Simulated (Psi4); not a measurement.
# GaH2O2 (SMILES [OH][Ga][OH]): UTPSSh/def2-SVPD

What is the vertical electron affinity of GaH2O2 at UTPSSh/def2-SVPD? 

Program for the calculation: Psi4 1.11.

### Step 1. The structure to begin with

GaH2O2 has 5 atoms, charge 0, and is taken as a doublet. SMILES: `[OH][Ga][OH]`. The shape is that of a PBE0-D4/def2-TZVP optimisation. This is one conformer, not always the lowest.

Bond lengths: O1–Ga2 1.804 Å, Ga2–O3 1.795 Å, O1–H4 0.960 Å, O3–H5 0.963 Å. Angles: O1–Ga2–O3 114.9°, Ga2–O1–H4 114.9°, Ga2–O3–H5 111.1°.

### Step 2. Energy and forces at UTPSSh/def2-SVPD

The input, job.py:

```python
import psi4

psi4.set_memory('2200 MB')
psi4.set_num_threads(1)
psi4.set_output_file('psi4.out', False)

mol = psi4.geometry("""
0 2
O     -0.70033250     0.04081808    -2.40826697
Ga    -0.58902763    -1.42447555     0.66820716
O      1.16822869     0.29271858     3.00674324
H     -1.63914844    -0.87796676    -3.65945464
H      1.85476619     1.82963283     2.31434758
units au
symmetry c1
""")

options = {'reference': 'uks', 'puream': True, 'e_convergence': 1e-09, 'd_convergence': 1e-08, 'scf_type': 'pk', 'dft_radial_points': 99, 'dft_spherical_points': 590, 'maxiter': 100}
psi4.set_options(options)

result = psi4.gradient('tpssh/def2-SVPD', molecule=mol)
print('gradient / Eh bohr^-1')
print(result.np.round(6))
for k, v in sorted(psi4.core.scalar_variables().items()):
    print(f'{k:45s} {v:18.10f}')
```

Command:

```console
$ python job.py
```

psi4.out, shortened:

```text
[...]
  Running in c1 symmetry.
[...]
  Nuclear repulsion =  182.431292315846804
[...]
  Multiplicity = 2
[...]
  Nalpha       = 25
  Nbeta        = 24
[...]
    Number of basis functions: 100
[...]
   @UKS iter   1: -2074.40890472906904   -1.84327e+00   2.59037e-02 ADIIS/DIIS
[...]
   @UKS iter  15: -2076.15749621430132   -9.09495e-13   2.84852e-09 DIIS
[...]
   @S^2 Observed:                7.528175505E-01
[...]
    Orbital Energies [Eh]
    ---------------------
    Alpha Occupied:
       1A   -372.273592     2A    -45.729301     3A    -40.466812
       4A    -40.464766     5A    -40.463324     6A    -19.076371
       7A    -19.065694     8A     -5.451073     9A     -3.735937
      10A     -3.730756    11A     -3.727004    12A     -0.959686
      13A     -0.949483    14A     -0.799098    15A     -0.798762
      16A     -0.796865    17A     -0.792027    18A     -0.787676
      19A     -0.492238    20A     -0.458700    21A     -0.368276
      22A     -0.327559    23A     -0.316902    24A     -0.292798
      25A     -0.224777
    Alpha Virtual:
[...]
  @UKS Final Energy: -2076.15749621430132
   => Energetics <=
    Nuclear Repulsion Energy =            182.4312923158468038
    One-Electron Energy =               -3255.4567711188833528
    Two-Electron Energy =                1080.7680745186121385
    DFT Exchange-Correlation Energy =     -83.9000919298771350
    Empirical Dispersion Energy =           0.0000000000000000
    VV10 Nonlocal Energy =                  0.0000000000000000
    Total Energy =                      -2076.1574962143013181
[...]
 Multipole Moments:
 ------------------------------------------------------------------------------------
     Multipole            Electronic (a.u.)      Nuclear  (a.u.)        Total (a.u.)
 ------------------------------------------------------------------------------------
 L = 1.  Multiply by 2.5417464519 to convert [e a0] to [Debye]
 Dipole X            :         -1.7371840            1.3598249           -0.3773590
 Dipole Y            :         -3.5865787            3.2045837           -0.3819950
 Dipole Z            :          1.2023711           -1.6796047           -0.4772336
 Magnitude           :                                                    0.7183815
[...]
  -Total Gradient:
     Atom            X                  Y                   Z
    ------   -----------------  -----------------  -----------------
       1       -0.003339209205    -0.006571726515     0.001704027134
       2        0.004347088990     0.008825520462    -0.002706109680
       3       -0.001284306763     0.001793009302    -0.007392322817
       4        0.003892113398     0.003073583507     0.006538109908
       5       -0.003630074437    -0.007131793066     0.001832298270
[...]
```

On the terminal:

```text
gradient / Eh bohr^-1
[[-0.003339 -0.006572  0.001704]
 [ 0.004347  0.008826 -0.002706]
 [-0.001284  0.001793 -0.007392]
 [ 0.003892  0.003074  0.006538]
 [-0.00363  -0.007132  0.001832]]
CURRENT ENERGY                                  -2076.1574962143
CURRENT REFERENCE ENERGY                        -2076.1574962143
DD SOLVATION ENERGY                                 0.0000000000
DFT FUNCTIONAL TOTAL ENERGY                     -2076.1574962143
DFT TOTAL ENERGY                                -2076.1574962143
DFT VV10 ENERGY                                     0.0000000000
DFT XC ENERGY                                     -83.9000919299
GRID ELECTRONS ALPHA                               24.9999997221
GRID ELECTRONS BETA                                23.9999997393
GRID ELECTRONS TOTAL                               48.9999994614
NUCLEAR REPULSION ENERGY                          182.4312923158
ONE-ELECTRON ENERGY                             -3255.4567711189
PCM POLARIZATION ENERGY                             0.0000000000
PE ENERGY                                           0.0000000000
SCF ITERATION ENERGY                            -2076.1574962143
SCF ITERATIONS                                     15.0000000000
SCF TOTAL ENERGY                                -2076.1574962143
TWO-ELECTRON ENERGY                              1080.7680745186
XC GRID RADIAL POINTS                              99.0000000000
XC GRID SPHERICAL POINTS                          590.0000000000
XC GRID TOTAL POINTS                           282389.0000000000
```

Run time: 96 s. Hardware: 1 thread of Intel Xeon Platinum 8259CL at 2.50GHz (Skylake/Cascade Lake), shared host; peak memory 1 GiB.

### Step 3. The singlet anion: a single-point energy at TPSSh/def2-SVPD

The input, calc.dat:

```
memory 2200 mb

molecule m {
  -1 1
  O     -0.370600     0.021600    -1.274400
  Ga    -0.311700    -0.753800     0.353600
  O      0.618200     0.154900     1.591100
  H     -0.867400    -0.464600    -1.936500
  H      0.981500     0.968200     1.224700
  symmetry c1
  no_reorient
  no_com
}

set {
  basis def2-SVPD
  puream true
  e_convergence 1e-09
  d_convergence 1e-08
  scf_type pk
  dft_radial_points 99
  dft_spherical_points 590
}

e_tot, wfn = energy('tpssh', return_wfn=True)
oeprop(wfn, 'LOWDIN_CHARGES', 'QUADRUPOLE', 'MULLIKEN_CHARGES')
```

Command:

```console
$ psi4 calc.dat calc.out -n 1
```

calc.out, shortened:

```text
[...]
  Running in c1 symmetry.
[...]
  Nuclear repulsion =  182.431292115847441
[...]
  Multiplicity = 1
[...]
  Nalpha       = 25
  Nbeta        = 25
[...]
    Number of basis functions: 100
[...]
   @RKS iter   1: -2074.15225580278002   -1.58662e+00   2.68525e-02 DIIS/ADIIS
[...]
   @RKS iter  13: -2076.21216087995981   -2.91038e-11   8.65557e-09 DIIS
[...]
  @RKS Final Energy: -2076.21216087995981
   => Energetics <=
    Nuclear Repulsion Energy =            182.4312921158474410
    One-Electron Energy =               -3267.0084548686527341
    Two-Electron Energy =                1092.4457192662086982
    DFT Exchange-Correlation Energy =     -84.0807173933635141
    Empirical Dispersion Energy =           0.0000000000000000
    VV10 Nonlocal Energy =                  0.0000000000000000
    Total Energy =                      -2076.2121608799598107
[...]
 Multipole Moments:
 ------------------------------------------------------------------------------------
     Multipole            Electronic (a.u.)      Nuclear  (a.u.)        Total (a.u.)
 ------------------------------------------------------------------------------------
 L = 1.  Multiply by 2.5417464519 to convert [e a0] to [Debye]
 Dipole X            :         14.7678982          -14.3010694            0.4668288
 Dipole Y            :         41.9629239          -40.5387828            1.4241411
 Dipole Z            :        -25.2086424           24.1571250           -1.0515174
 Magnitude           :                                                    1.8307911
 L = 2.  Multiply by 1.3450342976 to convert [e a0^2] to [Debye ang]
 Quadrupole XX       :        -58.7379493           31.7243165          -27.0136329
 Quadrupole XY       :        -34.8272931           33.3503864           -1.4769067
[...]
  Mulliken Charges: (a.u.)
   Center  Symbol    Alpha    Beta     Spin     Total
       1     O     4.33569  4.33569  0.00000 -0.67138
       2    GA    15.53123 15.53123  0.00000 -0.06247
       3     O     4.27449  4.27449  0.00000 -0.54897
       4     H     0.42695  0.42695  0.00000  0.14610
       5     H     0.43165  0.43165  0.00000  0.13671
   Total alpha = 25.00000, Total beta = 25.00000, Total charge = -1.00000
  Lowdin Charges: (a.u.)
   Center  Symbol    Alpha    Beta     Spin     Total
       1     O     4.22419  4.22419  0.00000 -0.44839
[...]
```

Run time: 50 s. Hardware: 1 thread of Intel Xeon Platinum 8259CL at 2.50GHz (Skylake/Cascade Lake), shared host; peak memory 1 GiB.

### Step 4. Outcome

At UTPSSh/def2-SVPD:

| quantity | value |
| --- | --- |
| doublet GaH2O2: total energy | -2076.15750 Eh |
| doublet GaH2O2: dipole moment | 1.83 D |
| doublet GaH2O2: HOMO energy (highest over α and β) | -6.12 eV |
| doublet GaH2O2: LUMO energy (lowest over α and β) | -3.90 eV |
| doublet GaH2O2: ⟨S²⟩ | 0.753 |
| doublet GaH2O2: largest force on an atom | 0.525 eV/Å |
| singlet anion: total energy | -2076.21216 Eh |
| singlet anion: HOMO energy | 0.69 eV |
| singlet anion: LUMO energy | 4.16 eV |
| singlet anion: HOMO–LUMO gap (to an unbound level, set by the basis) | 3.47 eV |
| vertical electron affinity (to the singlet anion) | 1.488 eV |

In words: At fixed nuclei the extra electron is bound by 1.49 eV (144 kJ/mol). The largest force (doublet GaH2O2) is 0.52 eV/Å: the shape isn't a stationary point for this species at this level. The HOMO (singlet anion) lies at positive energy, 0.69 eV; only total energies tell whether the electron is bound.
